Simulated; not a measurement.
# K3Ir: a trial structure relaxed, part 4 of 4

The task: take a trial cell of K3Ir to zero force and stress.

DFT PBE, scalar-relativistic, plane waves, PAW. Earlier steps stand in the parts before.

## Step 6: Full relaxation

The end of the coarse run is made exact in the group found at a tolerance of 0.06 Å and reduced to its primitive cell.

The input, input.yaml:

```yaml
crystal:
  lattice:
    - [-1.5206929621, 2.9440303627, 9.3030245945]
    - [1.5206929621, -2.9440303627, 9.3030245945]
    - [1.5206929621, 2.9440303627, -9.3030245945]
  atoms:
    - { symbol: K, position: [0.1505629156, 0.6505629156, 0.5] }
    - { symbol: K, position: [0.5, 0.5, 0.0] }
    - { symbol: K, position: [0.8494370844, 0.3494370844, 0.5] }
    - { symbol: Ir, position: [0.0, 0.0, 0.0] }
basis:
  ecutwfc: 420
kpoints:
  mp_grid: { grid: [18, 18, 18] }
hamiltonian:
  xc: pbe
scf:
  occupations: { method: gaussian, width: 0.1 }
output:
  forces: true
  stress: true
  eigenvalues: true
  write_density: true
  write_potential: true
  elf: true
  volumetric_format: npy
relax:
  adjacent_minimum: "off"
  f_tol: 0.01
  max_steps: 80
  cell: { stress_tol: 0.05 }
```

Run with:

```bash
$ dft run input.yaml --threads 1 --pin off --max-ram 2560MiB --backend cpu --events-out ev --progress --plain --runs-dir out
```

Log:

```text
Warning: RAYON_NUM_THREADS=1 ignored (pool sized by the plan → 1); use --threads N
basis.fft_grid_basis auto: the FFT boxes are laid along the combinations [[1, -1, 0], [0, 1, 0], [0, 1, 1]] of the cell's own vectors, 6.627, 9.876 and 3.041 Å long. The dense box has 45×72×24 points. Along the cell's own vectors, as sized, it would have 72×72×72, 4.80 times as many. Of the 8 symmetry operations that the crystal satisfies within crystal.symmetry.tolerance (time reversal apart; of a slab, those that keep its plane) the dense box along the cell's own vectors carries 8, and the one as laid loses 6 of those. basis.fft_grid_basis: typed keeps the cell's own vectors: state it where this run's energies or levels are differenced outside the engine with another run's, or held beside a run that keeps those vectors. Those combinations have planes normal to reciprocal vector 3, as the cell's own vectors have. Each planar average written beside output.write_density, output.write_potential has a row for each plane of the box: 24. The volumetric files lie along those combinations, not along the cell's own vectors: a cube or XSF file states them, and fields.json those of NumPy files.
Engine: dft, x86_64-unknown-linux-gnu
Pseudopotentials: kind: paw
Pseudopotential: K, paw, valence charge 9, recommended cutoff 420 eV (normal), K.paw
Pseudopotential: Ir, paw, valence charge 17, recommended cutoff 420 eV (normal), Ir.paw
Functional definition: PBE
  parameter kappa = 0.804
  parameter beta = 0.06672455060314922
  exchange = pbe_x(kappa = kappa, mu = beta*pi^2/3)
  correlation = pbe_c(beta = beta)
Crystal: 4 atoms, lattice volume = 166.597 Å³
Basis set: ecut = 420 eV, 3215 PW (Γ), FFT grids on a1−a2, a2, a2+a3, exchange–correlation on 90×144×48 points (8 copies of the dense FFT grid, shifted against one another)
Bands: 27, of which v1, the nominal top of the filled ones, is band 22 counted from 1 (21 counted from 0)
Symmetry: 8 space group operations
Space group: Immm (ITA 71), of the structure as read, at distance tolerance 5.5e-5 Å
k-points: 865 of 5832
Non-local potential: K, projectors of the file, l = 0: 3, l = 1: 2, l = 2: 2
Non-local potential: Ir, projectors of the file, l = 0: 3, l = 1: 2, l = 2: 2, l = 3: 1
PAW form: soft (Blöchl's): semilocal exchange-correlation on the pseudo side does not see the compensation charge
PAW one-centre angular grid: K, 110 points (default); XC on 64 Gauss nodes
PAW one-centre angular grid: Ir, 590 points (default); XC on 64 Gauss nodes
Initial density: superposition of atomic densities (neutral atoms: chi_scale 0, normalization atom), corrected by the library's trained network
Initial wavefunctions: pseudopotential atomic-orbital guess
Functional: x = pbe(κ = 0.804, μ = 0.2195149727645171), c = pbe(β = 0.06672455060314922)
SCF iter   1: F=—  HF=-16545.979026 eV  |F-HF|=—  |Δ(HF+E_count)|=         —  Δρ=5.38e-3  dr2=3.38e-2  ethr=1.77e-3  ⟨swp⟩=6.7  Hψ=105625  notcnv=0
preconditioner: auto → LDOS  [metal: Δε(μ)=0.001 eV  Ē_g=11.315 eV  σ=0.100 eV  W_gap=0.01  n_scr=24 (ndim 8)  ℏωp=15.8 eV  f_vac=0.107  D(μ)=3.08/eV (n_scr^D=12)  β→1.0]
SCF iter   2: F=—  HF=-16545.978024 eV  |F-HF|=—  |Δ(HF+E_count)|=   1.00e-3  Δρ=2.86e-3  dr2=2.42e-2  ethr=7.69e-5  ⟨swp⟩=2.8  Hψ=48705  notcnv=0  defer=110
SCF iter   3: F=—  HF=-16545.975099 eV  |F-HF|=—  |Δ(HF+E_count)|=   2.93e-3  Δρ=8.04e-4  dr2=1.43e-3  ethr=5.51e-5  ⟨swp⟩=2.0  Hψ=32767  notcnv=0  defer=111
SCF iter   4: F=—  HF=-16545.974961 eV  |F-HF|=—  |Δ(HF+E_count)|=   1.38e-4  Δρ=1.59e-4  dr2=4.85e-5  ethr=3.26e-6  ⟨swp⟩=2.0  Hψ=32969  notcnv=0  defer=111
SCF iter   5: F=—  HF=-16545.974935 eV  |F-HF|=—  |Δ(HF+E_count)|=   2.54e-5  Δρ=7.68e-5  dr2=6.54e-6  ethr=1.10e-7  ⟨swp⟩=2.0  Hψ=32928  notcnv=0  defer=88
SCF iter   6: F=—  HF=-16545.974936 eV  |F-HF|=—  |Δ(HF+E_count)|=   6.01e-7  Δρ=1.57e-5  dr2=5.31e-7  ethr=1.49e-8  ⟨swp⟩=2.1  Hψ=28947  notcnv=0  defer=66
SCF iter   7: F=-16545.974936 eV  HF=-16545.974936 eV  |F-HF|=2.10e-8  |Δ(HF+E_count)|=   2.53e-7  Δρ=4.28e-6  dr2=6.01e-8  ethr=2.27e-10  ⟨swp⟩=10.5  Hψ=154870  notcnv=0
SCF 1 converged in 7 iterations: F = -16545.974936 eV  dr2 = 6.01e-8
relax step   1: F+E_penalty+E_count = -16545.97493624 eV  Δ(F+E_penalty+E_count) = +0.000e0 eV  max|allowed force component| = 4.559e-2 eV/Å  Δτ_max = 0.0000 Å  P = +0.190 GPa  Ω = 166.597 Å³  (7 SCF iters, dr2 threshold 1.00e-7 eV, accepted)
Crystal: 4 atoms, lattice volume = 166.851 Å³
Basis set: ecut = 420 eV, 3231 PW (Γ), FFT grids on a1−a2, a2, a2+a3, exchange–correlation on 90×144×48 points (8 copies of the dense FFT grid, shifted against one another)
Initial density: handed on by an earlier stage of this run
Initial wavefunctions: those handed on with the density
iter 1 solved again at ethr=3.91e-5 eV; its pass at ethr=3.10e-3 eV (dr2=1.72e-2 eV) is discarded
SCF iter   1: F=—  HF=-16545.977769 eV  |F-HF|=—  |Δ(HF+E_count)|=         —  Δρ=1.59e-3  dr2=1.77e-2  ethr=3.91e-5  ⟨swp⟩=2.7  Hψ=116128  notcnv=0
preconditioner: auto → LDOS  [metal: Δε(μ)=0.001 eV  Ē_g=11.288 eV  σ=0.100 eV  W_gap=0.01  n_scr=24 (ndim 8)  ℏωp=15.7 eV  f_vac=0.114  D(μ)=3.13/eV (n_scr^D=12)  β→1.0]
SCF iter   2: F=—  HF=-16545.976755 eV  |F-HF|=—  |Δ(HF+E_count)|=   1.01e-3  Δρ=7.56e-4  dr2=1.14e-3  ethr=3.91e-5  ⟨swp⟩=2.0  Hψ=28255  notcnv=0
SCF iter   3: F=—  HF=-16545.976560 eV  |F-HF|=—  |Δ(HF+E_count)|=   1.95e-4  Δρ=2.85e-4  dr2=3.22e-4  ethr=2.59e-6  ⟨swp⟩=2.0  Hψ=36547  notcnv=0
SCF iter   4: F=—  HF=-16545.976524 eV  |F-HF|=—  |Δ(HF+E_count)|=   3.62e-5  Δρ=8.59e-5  dr2=4.31e-5  ethr=7.32e-7  ⟨swp⟩=2.0  Hψ=24840  notcnv=0
SCF iter   5: F=—  HF=-16545.976495 eV  |F-HF|=—  |Δ(HF+E_count)|=   2.88e-5  Δρ=1.36e-5  dr2=6.00e-7  ethr=9.80e-8  ⟨swp⟩=1.0  Hψ=23384  notcnv=0
SCF iter   6: F=-16545.976495 eV  HF=-16545.976495 eV  |F-HF|=1.88e-9  |Δ(HF+E_count)|=   6.72e-8  Δρ=3.56e-6  dr2=3.80e-8  ethr=5.23e-10  ⟨swp⟩=9.3  Hψ=154938  notcnv=0
SCF 2 converged in 6 iterations: F = -16545.976495 eV  dr2 = 3.80e-8
relax step   2: F+E_penalty+E_count = -16545.97649486 eV  Δ(F+E_penalty+E_count) = -1.559e-3 eV  max|allowed force component| = 2.196e-3 eV/Å  Δτ_max = 0.0224 Å  P = +0.066 GPa  Ω = 166.851 Å³  energy of the carried Pulay correction = -1.029e-5 eV  (6 SCF iters, dr2 threshold 2.30e-7 eV, accepted)
Crystal: 4 atoms, lattice volume = 167.419 Å³
Basis set: ecut = 420 eV, 3263 PW (Γ), FFT grids on a1−a2, a2, a2+a3, exchange–correlation on 90×144×48 points (8 copies of the dense FFT grid, shifted against one another)
iter 1 solved again at ethr=1.05e-5 eV; its pass at ethr=3.10e-3 eV (dr2=4.60e-3 eV) is discarded
SCF iter   1: F=—  HF=-16545.977263 eV  |F-HF|=—  |Δ(HF+E_count)|=         —  Δρ=9.27e-4  dr2=4.83e-3  ethr=1.05e-5  ⟨swp⟩=2.5  Hψ=113863  notcnv=0
preconditioner: auto → LDOS  [metal: Δε(μ)=0.006 eV  Ē_g=11.292 eV  σ=0.100 eV  W_gap=0.03  n_scr=24 (ndim 8)  ℏωp=15.7 eV  f_vac=0.113  D(μ)=3.50/eV (n_scr^D=12)  β→1.0]
SCF iter   2: F=—  HF=-16545.976989 eV  |F-HF|=—  |Δ(HF+E_count)|=   2.74e-4  Δρ=3.60e-4  dr2=3.73e-4  ethr=1.05e-5  ⟨swp⟩=2.0  Hψ=25880  notcnv=0
SCF iter   3: F=—  HF=-16545.976978 eV  |F-HF|=—  |Δ(HF+E_count)|=   1.06e-5  Δρ=1.53e-4  dr2=1.09e-4  ethr=8.47e-7  ⟨swp⟩=2.0  Hψ=40394  notcnv=0
SCF iter   4: F=—  HF=-16545.976973 eV  |F-HF|=—  |Δ(HF+E_count)|=   5.49e-6  Δρ=5.52e-5  dr2=1.69e-5  ethr=2.48e-7  ⟨swp⟩=1.0  Hψ=23355  notcnv=0
SCF iter   5: F=—  HF=-16545.976946 eV  |F-HF|=—  |Δ(HF+E_count)|=   2.69e-5  Δρ=1.23e-5  dr2=4.51e-7  ethr=3.85e-8  ⟨swp⟩=1.0  Hψ=23355  notcnv=0
SCF iter   6: F=-16545.976946 eV  HF=-16545.976946 eV  |F-HF|=8.12e-9  |Δ(HF+E_count)|=   1.41e-8  Δρ=2.94e-6  dr2=2.80e-8  ethr=1.59e-10  ⟨swp⟩=7.8  Hψ=127994  notcnv=0
SCF 3 converged in 6 iterations: F = -16545.976946 eV  dr2 = 2.80e-8
relax step   3: F+E_penalty+E_count = -16545.97694588 eV  Δ(F+E_penalty+E_count) = -4.510e-4 eV  max|allowed force component| = 5.737e-3 eV/Å  Δτ_max = 0.0015 Å  P = +0.012 GPa  Ω = 167.419 Å³  energy of the carried Pulay correction = -3.324e-5 eV  (6 SCF iters, dr2 threshold 7.00e-8 eV, accepted)
Crystal: 4 atoms, lattice volume = 167.954 Å³
Basis set: ecut = 420 eV, 3275 PW (Γ), FFT grids on a1−a2, a2, a2+a3, exchange–correlation on 90×144×48 points (8 copies of the dense FFT grid, shifted against one another)
iter 1 solved again at ethr=3.60e-5 eV; its pass at ethr=3.10e-3 eV (dr2=1.58e-2 eV) is discarded
SCF iter   1: F=—  HF=-16545.978134 eV  |F-HF|=—  |Δ(HF+E_count)|=         —  Δρ=1.62e-3  dr2=1.62e-2  ethr=3.60e-5  ⟨swp⟩=2.5  Hψ=113096  notcnv=0
preconditioner: auto → LDOS  [metal: Δε(μ)=0.001 eV  Ē_g=11.284 eV  σ=0.100 eV  W_gap=0.00  n_scr=24 (ndim 8)  ℏωp=15.7 eV  f_vac=0.114  D(μ)=3.66/eV (n_scr^D=12)  β→1.0]
SCF iter   2: F=—  HF=-16545.977225 eV  |F-HF|=—  |Δ(HF+E_count)|=   9.09e-4  Δρ=5.22e-4  dr2=7.15e-4  ethr=3.60e-5  ⟨swp⟩=1.4  Hψ=23717  notcnv=0
SCF iter   3: F=—  HF=-16545.977237 eV  |F-HF|=—  |Δ(HF+E_count)|=   1.14e-5  Δρ=2.90e-4  dr2=4.22e-4  ethr=1.63e-6  ⟨swp⟩=2.0  Hψ=38343  notcnv=0
SCF iter   4: F=—  HF=-16545.977213 eV  |F-HF|=—  |Δ(HF+E_count)|=   2.34e-5  Δρ=1.30e-4  dr2=9.37e-5  ethr=9.59e-7  ⟨swp⟩=1.0  Hψ=23355  notcnv=0
SCF iter   5: F=—  HF=-16545.977205 eV  |F-HF|=—  |Δ(HF+E_count)|=   8.17e-6  Δρ=3.51e-5  dr2=5.69e-6  ethr=2.13e-7  ⟨swp⟩=1.0  Hψ=23355  notcnv=0
SCF iter   6: F=—  HF=-16545.977180 eV  |F-HF|=—  |Δ(HF+E_count)|=   2.51e-5  Δρ=3.49e-6  dr2=4.43e-8  ethr=1.29e-8  ⟨swp⟩=1.7  Hψ=24352  notcnv=0
SCF iter   7: F=-16545.977180 eV  HF=-16545.977180 eV  |F-HF|=6.51e-10  |Δ(HF+E_count)|=   2.51e-8  Δρ=1.31e-6  dr2=3.79e-9  ethr=3.58e-11  ⟨swp⟩=7.4  Hψ=126115  notcnv=0
SCF 4 converged in 7 iterations: F = -16545.977180 eV  dr2 = 3.79e-9
relax step   4: F+E_penalty+E_count = -16545.97718015 eV  Δ(F+E_penalty+E_count) = -2.343e-4 eV  max|allowed force component| = 3.821e-3 eV/Å  Δτ_max = 0.0035 Å  P = -0.014 GPa  Ω = 167.954 Å³  energy of the carried Pulay correction = -5.483e-5 eV  (7 SCF iters, dr2 threshold 1.58e-8 eV, accepted)
Initial wavefunctions: pseudopotential atomic-orbital guess (no wavefunctions were taken with the density)
iter 1 solved again at ethr=8.19e-7 eV; its pass at ethr=3.10e-3 eV (dr2=3.60e-4 eV) is discarded
SCF iter   1: F=—  HF=-16545.977211 eV  |F-HF|=—  |Δ(HF+E_count)|=         —  Δρ=4.33e-5  dr2=1.13e-7  ethr=8.19e-7  ⟨swp⟩=2.8  Hψ=162040  notcnv=0
eigensolver tolerance schedule: the retry pair's looser diagonalisation over-reported the residual by 3184.35 of it (diagonalisation noise at 5.32 of the residual, at the tolerance the schedule requests for it); recorded, not acted on — ethr = c·dr2/N_el stays at c = 1.0e-1
preconditioner: auto → LDOS  [metal: Δε(μ)=0.001 eV  Ē_g=11.275 eV  σ=0.100 eV  W_gap=0.00  n_scr=24 (ndim 8)  ℏωp=15.7 eV  f_vac=0.115  D(μ)=3.51/eV (n_scr^D=12)  β→1.0]
SCF iter   2: F=—  HF=-16545.977257 eV  |F-HF|=—  |Δ(HF+E_count)|=   4.56e-5  Δρ=3.25e-6  dr2=1.18e-8  ethr=2.57e-10  ⟨swp⟩=2.5  Hψ=44725  notcnv=0
SCF iter   3: F=—  HF=-16545.977257 eV  |F-HF|=—  |Δ(HF+E_count)|=   4.74e-9  Δρ=1.68e-6  dr2=5.90e-9  ethr=2.69e-11  ⟨swp⟩=2.0  Hψ=42371  notcnv=0
SCF iter   4: F=—  HF=-16545.977257 eV  |F-HF|=—  |Δ(HF+E_count)|=  7.06e-10  Δρ=4.44e-7  dr2=3.78e-10  ethr=1.34e-11  ⟨swp⟩=2.9  Hψ=42424  notcnv=0
SCF iter   5: F=—  HF=-16545.977257 eV  |F-HF|=—  |Δ(HF+E_count)|=   2.68e-9  Δρ=2.36e-7  dr2=9.33e-11  ethr=1.00e-12  ⟨swp⟩=2.0  Hψ=27941  notcnv=0
SCF iter   6: F=-16545.977257 eV  HF=-16545.977257 eV  |F-HF|=3.64e-12  |Δ(HF+E_count)|=  3.64e-11  Δρ=9.66e-8  dr2=2.12e-11  ethr=1.00e-12  ⟨swp⟩=5.7  Hψ=96247  notcnv=0
SCF 5 converged in 6 iterations: F = -16545.977257 eV  dr2 = 2.12e-11
relax step   5: F+E_penalty+E_count = -16545.97725699 eV  Δ(F+E_penalty+E_count) = -7.684e-5 eV  max|allowed force component| = 3.827e-3 eV/Å  Δτ_max = 0.0000 Å  P = -0.015 GPa  Ω = 167.954 Å³  stress off target by 2.91e-2 GPa  SCF on the basis re-selected at this cell (its energy is not comparable with the rows above)  (6 SCF iters)
basis re-selected at this cell: Δ(F+E_penalty+E_count) = -7.684e-5 eV, ΔP = -0.001 GPa vs the last step (what re-selecting the basis moved, of the pressure what is left beyond the Pulay correction that the steps carried, after the strain that the cell walked since its last selection, with what the two solves' SCF thresholds leave and, on support functions, any second-order correction that the steps lacked; it is no measure of the basis error at this ecutwfc). This SCF's stress stands 2.91e-2 GPa from its target on what of the cell is left free (relax.cell.stress_tol is 5.00e-2 GPa) and its largest allowed force component is 3.83e-3 eV/Å (relax.f_tol is 1.00e-2 eV/Å): within both
SCF converged after 6 iterations
Free energy (F): -16545.977257 eV
Harris-Foulkes:  -16545.977257 eV  (|F-HF|=3.64e-12)
Internal energy: -16545.959728 eV  (E = F + TS)
E sigma→0 (E₀):  -16545.968492 eV
Entropy (-TS):   -0.017529 eV (-4.382 meV/atom)
Fermi energy:    4.754194 eV
--- Per-component energies (eV) ---
  E_band       = -729.495091
  E_kinetic    = 1384.416864
  E_local      = -6086.665812  (includes V_loc(G=0)·N_el)
  E_nonlocal   = 115.401754
  E_hartree    = 2483.931951
  E_xc         = -670.041052
  E_vxc        = -790.062566  (∫ρ·V_xc dr)
  E_paw        = -11570.093421  (= ΣΔE_a)
  E_vpaw       = -320.449475  (= ΣTr[D̂ρ^β])
  E_aug_tail   = 0.000054  (compensation charges beyond the density's cutoff)
  E_ewald      = -2202.910066
  E_smearing   = -0.017529  (= −TS)
  E_closure    = -0.000000  (closes the sum)
  Σ components = -16545.977257   (vs F -16545.977257, Δ=0.00e0)
--- Forces (eV/Å), atoms counted from 1 ---
  atom   1  K      0.00000000     0.00000000    -0.00382696
  atom   2  K      0.00000000     0.00000000    -0.00000000
  atom   3  K      0.00000000     0.00000000     0.00382696
  atom   4  Ir     0.00000000     0.00000000    -0.00000000
  max |Σ_I F_I| component: 8.67e-19 eV/Å
--- Stress (GPa, compression-positive) ---
        0.006702       0.000000       0.000000
        0.000000      -0.022252       0.000000
        0.000000       0.000000      -0.029095
  P = ⅓ Tr σ = -0.0149 GPa (-0.149 kbar)
--- Band table (eV; the first three rows and the last of 865) ---
  k-point 0: bands = ["-85.6530", "-42.7749", "-42.4220", "-42.4191", "-27.1039", "-27.1017", "-26.3081", "-10.6174", "-10.6058", "-10.5333", "-10.4931", "-10.0300", "-10.0278", "-9.8878", "-9.6759", "-9.2316", "0.7937", "2.6690", "3.5572", "3.6309", "4.1282", "4.5970", "4.8652", "4.9000", "6.6706", "6.7304", "6.9586"]
  k-point 1: bands = ["-85.6529", "-42.7782", "-42.4217", "-42.4188", "-27.0984", "-27.0963", "-26.3026", "-10.6119", "-10.6005", "-10.5267", "-10.4877", "-10.0729", "-10.0710", "-9.8821", "-9.6710", "-9.2752", "0.8830", "2.7280", "3.5993", "3.6474", "4.1444", "4.5716", "4.8162", "4.8784", "6.5923", "6.6092", "7.1871"]
  k-point 2: bands = ["-85.6525", "-42.7875", "-42.4209", "-42.4180", "-27.0824", "-27.0806", "-26.2866", "-10.5960", "-10.5852", "-10.5077", "-10.4722", "-10.1945", "-10.1938", "-9.8657", "-9.6564", "-9.3985", "1.1458", "2.8959", "3.6939", "3.7102", "4.2006", "4.4062", "4.5948", "5.0317", "6.4671", "6.5311", "7.5602"]
  k-point 864: bands = ["-85.6530", "-42.7749", "-42.4220", "-42.4191", "-27.1031", "-27.1025", "-26.3081", "-10.6196", "-10.6035", "-10.5166", "-10.5096", "-10.0291", "-10.0287", "-9.8882", "-9.6760", "-9.2316", "0.8374", "2.8369", "3.1597", "3.6312", "3.7370", "4.8654", "4.9000", "5.3595", "6.5283", "6.7363", "7.1571"]
--- Relaxed structure (4 steps of the walk, 4 accepted, 1 SCFs on fresh bases) ---
  F+E_penalty+E_count = -16545.97725699 eV   max|allowed force component| = 3.827e-3 eV/Å   (the final SCF, on the basis selected at the relaxed cell)
  cell:  # Å, volume = 167.9541 Å³
    - [-1.5366243274975555, 2.948876557297902, 9.266301810500076]
    - [1.5366243274975555, -2.948876557297902, 9.266301810500076]
    - [1.5366243274975555, 2.948876557297902, -9.266301810500076]
  atoms:
    - { symbol: K, position: [0.1516609344637885, 0.6516609344637885, 0.5] }
    - { symbol: K, position: [0.5, 0.5, -1.0971151626569015e-18] }
    - { symbol: K, position: [0.8483390655362117, 0.34833906553621163, 0.5000000000000001] }
    - { symbol: Ir, position: [-4.3703616017787866e-20, -4.370361601778791e-20, -1.4301824969240387e-34] }
```

Wall time 8.8 min (1 thread of Intel Xeon 6975P-C (Granite Rapids), shared host); peak memory 2.5 GiB.

Relaxation path:

```csv
step,energy from step 1 (eV/cell),largest force component (eV/Å),pressure (GPa),volume (Å³)
1,0.0000,0.0456,0.19,166.60
2,-0.0016,0.0022,0.07,166.85
3,-0.0020,0.0057,0.01,167.42
4,-0.0022,0.0038,-0.01,167.95
5,-0.0023,0.0038,-0.01,167.95
```

Step 1 is the start. Step 5 repeats the geometry before it on a plane-wave basis chosen anew for that cell, so its energy need not be comparable with the rows above.

Lengths and angles in the start's conventional setting:

|  | before | after | change |
| --- | --- | --- | --- |
| a (Å) | 3.041 | 3.073 | +1.0 % |
| b (Å) | 5.888 | 5.898 | +0.2 % |
| c (Å) | 18.606 | 18.533 | -0.4 % |
| volume (Å³/atom) | 41.65 | 41.99 | +0.8 % |
| shortest distance (Å) | 3.041 | 3.073 | +1.0 % |
| space group (0.01 Å) | Immm | Immm | same |

Forces and stress were held to the start's 8 operations: a distortion of lower symmetry was not tested.

Axes a, b and c in the maps are those of this run's conventional cell (a, b, c = 3.073, 5.898, 18.533 Å).

Density in a lattice plane of the grid's cell (edges 3.07 and 18.53 Å, at 0.000 of the third edge), which holds K and Ir.

Values in e/Å³, 12 rows by 6 columns:
```
0.16 0.13 0.12 0.14 0.12 0.13
0.06 0.35 2.59 4.18 2.59 0.35
0.02 0.02 0.02 0.02 0.02 0.02
0.01 0.01 0.01 0.01 0.01 0.01
0.03 0.02 0.01 0.01 0.01 0.02
4.12 3.06 0.42 0.06 0.42 3.06
0.03 0.02 0.01 0.01 0.01 0.02
0.01 0.01 0.01 0.01 0.01 0.01
0.02 0.02 0.02 0.02 0.02 0.02
0.06 0.35 2.59 4.18 2.59 0.35
0.16 0.13 0.12 0.14 0.12 0.13
8.98 6.06 0.72 0.25 0.72 6.06
```
Columns run along the first of these edges and rows up along the second, over one cell in 6 and 12 even steps from the bottom left corner. Atoms in the plane (fractional): K at (0.50, 0.15), K at (0.00, 0.50), K at (0.50, 0.85), Ir at (0.00, 0.00).

ELF in the same plane.

Ten even steps from ' ' (0.01) to '@' (0.85):
```
++==------==
::  --**--  
  ##@@**@@##
  ..##@@##..
==::      ::
************
------------
            
@@##..  ..##
++@@##  ##@@
@@##..  ..##
            
------------
************
==::      ::
  ..##@@##..
  ##@@**@@##
::  --**--  
++==------==
--##------##
```
Columns run along the first of these edges and rows up along the second, over one cell in 6 and 20 even steps from the bottom left corner. Atoms in the plane (fractional): K at (0.50, 0.15), K at (0.00, 0.50), K at (0.50, 0.85), Ir at (0.00, 0.00).

Both are smooth fields of the valence electrons: close to the nuclei they are not physical.

## Step 7: What came out

This closing draws on all 4 parts. Changes of volume or cell count from the first structure of part 1.

| quantity | value |
| --- | --- |
| symmetry at the end (tolerance 0.05 Å) | space group Immm (No. 71) |
| conventional cell | a = 3.073 Å, b = 5.898 Å, c = 18.533 Å, α = 90.00°, β = 90.00°, γ = 90.00° |
| volume | 41.99 Å³/atom |
| energy over the elements | +0.67 eV/atom |
| gap on the mesh | none (metal) |

**Reading.** The symmetry goes from space group C2/m (No. 12) to space group Immm (No. 71), and the volume per atom shrinks by 21.1 % from the first guess. With a positive formation energy it can't be a ground state. No finished test with a distortion of lower symmetry is shown, so the end may be a saddle point. Spin-orbit coupling is left out for Ir. Other magnetic orders were not searched.
